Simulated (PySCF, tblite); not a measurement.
# C₂H₇NSeSi₂: geometry, infrared bands and NMR shifts

What infrared bands and NMR shifts should C₂H₇NSeSi₂ (`N#C[SiH2][Se]C[SiH3]`) show?

Programs: tblite 0.8.0 and PySCF 2.14.0, with density-fitted response routines of our own. Each step states its level of theory. These are calculated values for one molecule in the gas phase, unless marked as measured. Atoms are numbered from 0 throughout.

## 1. The starting structure

13 atoms, charge 0, multiplicity 1; geometry from: force field or distance geometry start.

Bonds of the start (Å): N0–C1 1.14, C1–Si2 1.85, Si2–Se3 2.31, Se3–C4 1.92, C4–Si5 1.85, Si2–H6 1.46, Si2–H7 1.45, C4–H8 1.13, C4–H9 1.11, Si5–H10 1.48, Si5–H11 1.47, Si5–H12 1.47.

## 2. Optimising the geometry with GFN2-xTB

What the job is given:

```
{"job": {"kind": "relax", "xc": "GFN2-xTB", "basis": "xTB"}, "charge": 0, "multiplicity": 1}
N      2.292500     2.247100     0.015700
C      2.276200     1.113400     0.162000
Si     2.254900    -0.714800     0.417200
Se     0.276000    -1.465400    -0.498700
C     -0.805900     0.085500    -0.815000
Si    -2.356600    -0.019100     0.185100
H      2.177200    -0.990700     1.850000
H      3.400800    -1.306100    -0.235200
H     -0.237500     0.999600    -0.480300
H     -1.009300     0.160800    -1.899200
H     -2.214800     0.912900     1.327900
H     -2.586200    -1.400800     0.643600
H     -3.471600     0.378200    -0.690800
```

Run with:

```
$ OMP_NUM_THREADS=1 python probes_run.py task.json out
```

The driver reads the jobs from task.json and runs them one after another.

Log:

```text
step      E/eV     max force
  0    -472.32641    1.950
  1    -472.42471    0.696
  2    -472.44780    0.401
  3    -472.45772    0.801
  4    -472.46316    1.017
  5    -472.47250    0.272
  6    -472.47933    0.261
  7    -472.48485    0.332
  8    -472.48822    0.180
  9    -472.49087    0.132
 10    -472.49343    0.187
 11    -472.49562    0.203
 12    -472.49689    0.101
 13    -472.49752    0.072
 14    -472.49792    0.073
 15    -472.49831    0.083
 16    -472.49872    0.066
 17    -472.49911    0.067
 18    -472.49945    0.047
 19    -472.49973    0.053
 20    -472.50001    0.045
 21    -472.50034    0.052
 22    -472.50075    0.067
 23    -472.50119    0.072
 24    -472.50158    0.068
 25    -472.50193    0.053
 26    -472.50227    0.055
 27    -472.50261    0.050
 28    -472.50297    0.053
 29    -472.50344    0.062
 30    -472.50413    0.090
 31    -472.50507    0.128
 32    -472.50614    0.115
 33    -472.50709    0.077
 34    -472.50790    0.076
 35    -472.50887    0.097
 36    -472.51030    0.141
 37    -472.51207    0.156
 38    -472.51435    0.148
 39    -472.51719    0.138
 40    -472.52021    0.158
 41    -472.52373    0.214
 42    -472.52857    0.310
 43    -472.53549    0.442
 44    -472.54694    0.312
 45    -472.55908    0.419
 46    -472.56063    0.393
 47    -472.56854    0.100
 48    -472.57100    0.109
 49    -472.57348    0.194
 50    -472.57486    0.125
 51    -472.57831    0.148
 52    -472.58102    0.176
 53    -472.58314    0.149
 54    -472.58525    0.149
 55    -472.58936    0.151
 56    -472.59098    0.092
 57    -472.59193    0.067
 58    -472.59232    0.066
 59    -472.59264    0.050
 60    -472.59294    0.047
 61    -472.59336    0.080
 62    -472.59396    0.107
 63    -472.59461    0.106
 64    -472.59506    0.063
 65    -472.59529    0.039
 66    -472.59545    0.041
 67    -472.59565    0.048
 68    -472.59595    0.060
 69    -472.59632    0.055
 70    -472.59667    0.035
 71    -472.59688    0.028
 72    -472.59700    0.031
 73    -472.59714    0.034
 74    -472.59730    0.041
 75    -472.59753    0.038
 76    -472.59776    0.032
 77    -472.59791    0.030
 78    -472.59800    0.030
 79    -472.59809    0.028
 80    -472.59819    0.032
 81    -472.59834    0.035
 82    -472.59854    0.046
 83    -472.59875    0.053
 84    -472.59897    0.044
 85    -472.59916    0.032
 86    -472.59927    0.021
 87    -472.59935    0.022
 88    -472.59941    0.023
 89    -472.59946    0.022
 90    -472.59956    0.026
 91    -472.59972    0.040
 92    -472.59993    0.054
 93    -472.60012    0.046
 94    -472.60023    0.025
 95    -472.60029    0.025
 96    -472.60035    0.026
 97    -472.60046    0.040
 98    -472.60068    0.060
 99    -472.60103    0.069
100    -472.60140    0.068
101    -472.60166    0.043
102    -472.60180    0.038
103    -472.60191    0.061
104    -472.60205    0.043
105    -472.60242    0.022
106    -472.60268    0.027
107    -472.60293    0.057
108    -472.60305    0.089
109    -472.60321    0.032
110    -472.60334    0.024
111    -472.60346    0.025
112    -472.60355    0.022
113    -472.60364    0.020
114    -472.60374    0.019
115    -472.60393    0.022
116    -472.60408    0.020
117    -472.60415    0.017
118    -472.60418    0.017
119    -472.60421    0.017
120    -472.60426    0.016
121    -472.60431    0.020
122    -472.60436    0.015
123    -472.60439    0.013
124    -472.60441    0.011
125    -472.60442    0.010
```

Relaxation path: (not every step is listed)

| step | energy from step 0 (eV) | largest force (eV/Å) |
| --- | --- | --- |
| 0 | 0.0000 | 1.9501 |
| 1 | -0.0983 | 0.6961 |
| 2 | -0.1214 | 0.4008 |
| 3 | -0.1313 | 0.8007 |
| 4 | -0.1368 | 1.0166 |
| 5 | -0.1461 | 0.2719 |
| 6 | -0.1529 | 0.2608 |
| 7 | -0.1584 | 0.3316 |
| 8 | -0.1618 | 0.1804 |
| 19 | -0.1733 | 0.0526 |
| 30 | -0.1777 | 0.0900 |
| 41 | -0.1973 | 0.2143 |
| 52 | -0.2546 | 0.1762 |
| 63 | -0.2682 | 0.1059 |
| 74 | -0.2709 | 0.0414 |
| 85 | -0.2727 | 0.0319 |
| 96 | -0.2739 | 0.0261 |
| 107 | -0.2765 | 0.0571 |
| 118 | -0.2778 | 0.0170 |
| 120 | -0.2779 | 0.0160 |
| 121 | -0.2779 | 0.0199 |
| 122 | -0.2779 | 0.0149 |
| 123 | -0.2780 | 0.0127 |
| 124 | -0.2780 | 0.0108 |
| 125 | -0.2780 | 0.0095 |

Close pairs (by a distance rule), those that changed most:

| bond | before (Å) | after (Å) | change (Å) |
| --- | --- | --- | --- |
| Se3–C4 | 1.917 | 1.978 | +0.060 |
| C4–Si5 | 1.848 | 1.907 | +0.059 |
| C4–H8 | 1.127 | 1.090 | -0.037 |
| Si2–Se3 | 2.306 | 2.269 | -0.037 |
| C1–Si2 | 1.846 | 1.869 | +0.023 |
| Si5–H10 | 1.481 | 1.465 | -0.017 |
| C4–H9 | 1.106 | 1.090 | -0.016 |
| Si2–H7 | 1.445 | 1.458 | +0.013 |

The end geometry stands in the next job.

## 3. Vibrational analysis with GFN2-xTB

What the job is given:

```
{"job": {"kind": "ir", "xc": "GFN2-xTB", "basis": "xTB"}, "charge": 0, "multiplicity": 1}
N      1.981121     2.325492     0.096259
C      1.982837     1.198438     0.298917
Si     1.911844    -0.651001     0.558345
Se     0.557040    -1.498692    -1.052218
C     -0.802925    -0.067841    -1.173099
Si    -1.960585     0.023610     0.339660
H      1.400598    -0.846998     1.915737
H      3.246691    -1.190040     0.329077
H     -0.263076     0.864076    -1.340690
H     -1.360114    -0.300963    -2.080418
H     -1.171915     0.463476     1.493131
H     -2.516039    -1.306861     0.582152
H     -3.009866     0.987788     0.015419
```

Log:

```text
mode    cm-1     km/mol
  1      22.9      2.65
  2      55.7      4.39
  3      80.9      6.98
  4     115.5      2.45
  5     144.0      0.58
  6     168.1      0.04
  7     254.2      5.18
  8     312.1      2.19
  9     383.3     26.52
 10     460.0     56.88
 11     466.3     14.68
 12     500.9     14.52
 13     551.0     13.21
 14     597.2     55.36
 15     615.9     46.01
 16     674.7    370.22
 17     710.1     25.33
 18     736.5    186.66
 19     739.4     51.00
 20     761.3    227.52
 21     777.5    175.05
 22     784.1    405.26
 23    1042.6      7.61
 24    1142.0      0.84
 25    1415.9      6.34
 26    2246.4    131.08
 27    2259.2    312.79
 28    2284.1    174.28
 29    2289.0    394.65
 30    2307.0    188.23
 31    2349.9     36.43
 32    2968.7     10.49
 33    2977.4     12.48
```

The strongest bands and the atoms that carry them (share of the mass-weighted mode):

| cm⁻¹ | km/mol | atoms |
| --- | --- | --- |
| 675 | 370.2 | H6 32 %, H7 29 %, Si2 26 % |
| 736 | 186.7 | H6 41 %, H7 39 % |
| 761 | 227.5 | H12 54 %, H11 22 %, H10 13 % |
| 778 | 175.1 | H11 47 %, H10 45 % |
| 784 | 405.3 | H12 32 %, H10 32 %, H11 19 %, Si5 10 % |
| 2259 | 312.8 | H10 67 %, H6 29 % |
| 2289 | 394.6 | H12 82 %, H11 13 % |
| 2307 | 188.2 | H7 96 % |

## 4. Nuclear shieldings: PBE0/pcSseg-1

Same as in step 3 but for these lines:

```diff
@@ -1,2 +1,2 @@
-{"job": {"kind": "ir", "xc": "GFN2-xTB", "basis": "xTB"}, "charge": 0, "multiplicity": 1}
+{"job": {"kind": "nmr", "xc": "PBE0", "basis": "pcSseg-1"}, "charge": 0, "multiplicity": 1}
 N      1.981121     2.325492     0.096259
```

With the program's defaults for keys left out, this is: GIAO PBE0/pcSseg-1 NMR shielding, non-relativistic, gas phase.

Log:

```text
coarse grid: 52944 points
cycle   1  E = -3114.6841939056  dE = -6.897e-01  |g| = 7.553e-01  |ddm| = 3.473e+00
cycle   2  E = -3114.5802576951  dE =  1.039e-01  |g| = 8.604e-01  |ddm| = 8.704e-01
cycle   3  E = -3114.6893577749  dE = -1.091e-01  |g| = 4.583e-01  |ddm| = 7.577e-01
cycle   4  E = -3114.7337165226  dE = -4.436e-02  |g| = 6.397e-02  |ddm| = 2.463e-01
cycle   5  E = -3114.7342936852  dE = -5.772e-04  |g| = 2.600e-02  |ddm| = 6.950e-02
cycle   6  E = -3114.7344865331  dE = -1.928e-04  |g| = 4.128e-03  |ddm| = 2.687e-02
cycle   7  E = -3114.7344904814  dE = -3.948e-06  |g| = 1.128e-03  |ddm| = 4.768e-03
final grid: 107944 points
cycle   8  E = -3114.7345298862  dE = -4.934e-08  |g| = 1.148e-03  |ddm| = 3.035e-03
cycle   9  E = -3114.7345297212  dE =  1.650e-07  |g| = 1.484e-03  |ddm| = 2.540e-03
cycle  10  E = -3114.7345302069  dE = -4.858e-07  |g| = 5.024e-04  |ddm| = 1.215e-03
cycle  11  E = -3114.7345302653  dE = -5.833e-08  |g| = 2.421e-05  |ddm| = 3.420e-04
cycle  12  E = -3114.7345302654  dE = -1.419e-10  |g| = 6.934e-06  |ddm| = 3.889e-05
converged SCF energy = -3114.7345302654

GIAO shielding tensors (ppm)
atom      isotropic    diamagn.    paramagn.     s11        s22        s33       span
  0 N      -99.587     337.659    -437.246   -305.159   -283.676    290.075    595.234
  1 C       65.615     264.394    -198.779    -47.862    -42.938    287.645    335.507
  2 Si     405.872     878.839    -472.968    363.605    397.091    456.919     93.314
  3 Se    2038.276    3001.570    -963.294   1805.311   1813.826   2495.690    690.379
  4 C      179.576     254.265     -74.690    162.999    175.649    200.079     37.079
  5 Si     418.010     880.486    -462.476    378.764    415.973    459.292     80.527
  6 H       26.405      28.402      -1.998     22.506     24.134     32.575     10.069
  7 H       26.632      26.643      -0.011     22.743     23.917     33.237     10.494
  8 H       29.377      33.910      -4.533     23.049     28.072     37.008     13.960
  9 H       30.038      30.883      -0.846     22.911     27.728     39.474     16.563
 10 H       27.615      30.840      -3.226     23.254     27.777     31.812      8.557
 11 H       27.732      29.466      -1.734     24.004     26.303     32.890      8.886
 12 H       27.441      29.424      -1.983     23.505     24.707     34.112     10.607
```

Wall time 52 s (1 thread of Arm Neoverse N1, shared host); peak memory 0.84 GiB.

Shifts follow as δ = σ(reference) − σ, with reference shieldings (ppm) from runs at the same level and on the same kind of geometry: ¹H TMS 31.72, ¹³C TMS 186.9, ²⁹Si TMS 349.2, ¹⁵N NH3 267.7, ⁷⁷Se Me2Se 1758. The references are single molecules in the gas phase, so shifts against H2O, NH3, PH3, H3PO4 or CFCl3 are not on the usual liquid scales and can be off by tens of ppm. Atoms listed in one row are averaged.

| atoms | environment | σ (ppm) | δ (ppm) |
| --- | --- | --- | --- |
| C1 | nitrile carbon | 65.6 | 121.3 |
| C4 | sp3 CH2 bonded to Se and Si | 179.6 | 7.3 |
| H6, H7 | hydrogen on a silicon bonded to C, Se | 26.52 | 5.20 |
| H10, H11, H12 | hydrogen on a silicon bonded to C | 27.60 | 4.12 |
| H8, H9 | hydrogen on an sp3 CH2 bonded to Se and Si | 29.71 | 2.01 |
| N0 | nitrile nitrogen | -99.6 | 367.3 |
| Si2 | silicon bonded to C, Se, 2 H | 405.9 | -56.7 |
| Si5 | silicon bonded to C, 3 H | 418.0 | -68.9 |
| Se3 | selenium bonded to C, Si | 2038 | -280 |

The run also stored atomic charges by several schemes (e):

| atoms | Mulliken | IAO | Hirshfeld | ESP fit |
| --- | --- | --- | --- | --- |
| N0 | -0.20 | -0.19 | -0.19 | -0.37 |
| C1 | -0.19 | -0.16 | -0.03 | 0.19 |
| Si2 | 0.67 | 0.62 | 0.33 | 0.23 |
| Se3 | -0.32 | -0.07 | -0.02 | -0.15 |
| C4 | -0.59 | -0.64 | -0.17 | -0.49 |
| Si5 | 0.54 | 0.61 | 0.31 | 0.50 |

Mayer bond orders: N0–C1 2.91, C1–Si2 0.81, Si2–Se3 1.01, Se3–C4 1.00, C4–Si5 0.86.

The fields below are evaluated on a grid from the run's orbitals.

Frontier orbitals at PBE0/pcSseg-1, with the share of their density that lies nearest to each atom:

| orbital | energy (eV) | lies on |
| --- | --- | --- |
| HOMO | -7.00 | Se3 77 % |
| LUMO | -1.07 | Se3 20 %; N0 19 %; C1 18 % |

ELF in a plane through or near 3 of the atoms.

Values, 10 rows by 14 columns:
```
0.00 0.00 0.00 0.00 0.00 0.00 0.00 0.00 0.00 0.00 0.00 0.00 0.00 0.00
0.00 0.00 0.00 0.00 0.00 0.00 0.00 0.00 0.00 0.00 0.00 0.00 0.00 0.00
0.00 0.00 0.00 0.01 0.66 0.94 0.15 0.00 0.02 0.42 0.60 0.02 0.00 0.00
0.00 0.00 0.00 0.11 0.99 1.00 0.62 0.03 0.22 0.78 0.92 0.14 0.00 0.00
0.00 0.00 0.01 0.09 0.63 0.90 0.13 0.60 0.90 0.08 0.37 0.11 0.00 0.00
0.00 0.00 0.00 0.16 0.77 0.69 0.05 0.24 0.70 0.12 1.00 0.99 0.20 0.00
0.00 0.00 0.03 0.48 0.70 0.74 0.35 0.00 0.05 0.42 1.00 0.99 0.12 0.00
0.00 0.00 0.02 0.44 0.65 0.67 0.45 0.00 0.00 0.01 0.13 0.04 0.00 0.00
0.00 0.00 0.00 0.21 0.84 0.86 0.25 0.00 0.00 0.00 0.00 0.00 0.00 0.00
0.00 0.00 0.00 0.00 0.01 0.01 0.00 0.00 0.00 0.00 0.00 0.00 0.00 0.00
```
The map spans 11.7 Å across and 9.4 Å up, centred on the molecule. Atoms in the plane (x, y in Å): N0 (-2.0, -2.1), H6 (-1.7, 1.6), H12 (3.0, -0.6).

On the surface of density 0.002 e/bohr³ the electrostatic potential runs from -1.54 V near N0 to 1.63 V near H7.

## 5. Outcome

```
                                                              quantity                 value
                             strongest single infrared mode (GFN2-xTB)  784 cm⁻¹, 405 km/mol
                                          zero-point energy (GFN2-xTB)         47.5 kcal/mol
                                ¹³C shifts against TMS (PBE0/pcSseg-1)        121.3, 7.3 ppm
¹H shifts against TMS (PBE0/pcSseg-1, means over atoms taken as alike)  5.20, 4.12, 2.01 ppm
                                ¹⁵N shifts against NH3 (PBE0/pcSseg-1)             367.3 ppm
                               ²⁹Si shifts against TMS (PBE0/pcSseg-1)      -56.7, -68.9 ppm
                             ⁷⁷Se shifts against Me2Se (PBE0/pcSseg-1)              -280 ppm
                                 surface potential, least and greatest    -1.54 V and 1.63 V
```

**Reading.** Relaxing lowered the energy by 0.278 eV in 125 steps; the close pair that moved most is Se3–C4, from 1.917 to 1.978 Å. All 33 modes are real, so the xTB geometry is a minimum. The strongest single mode, at 784 cm⁻¹, is carried by H12, H10, H11, Si5. Unscaled tight-binding wavenumbers are off by several per cent, some by more. Its intensities can rank the bands wrongly. The most deshielded carbon is C1 (nitrile carbon), at 121.3 ppm: C≡N carbons fall here, among the sp2 signals but without a proton. At PBE0/pcSseg-1: Shielding is most anisotropic at Se3 (span 690 ppm, paramagnetic term -963 ppm). By nearest atom (PBE0/pcSseg-1), the HOMO sits on Se3 77 % and the LUMO on Se3 20 %; N0 19 %. Spin-orbit coupling is left out, which matters for shieldings and couplings at and beside the heavy atoms.
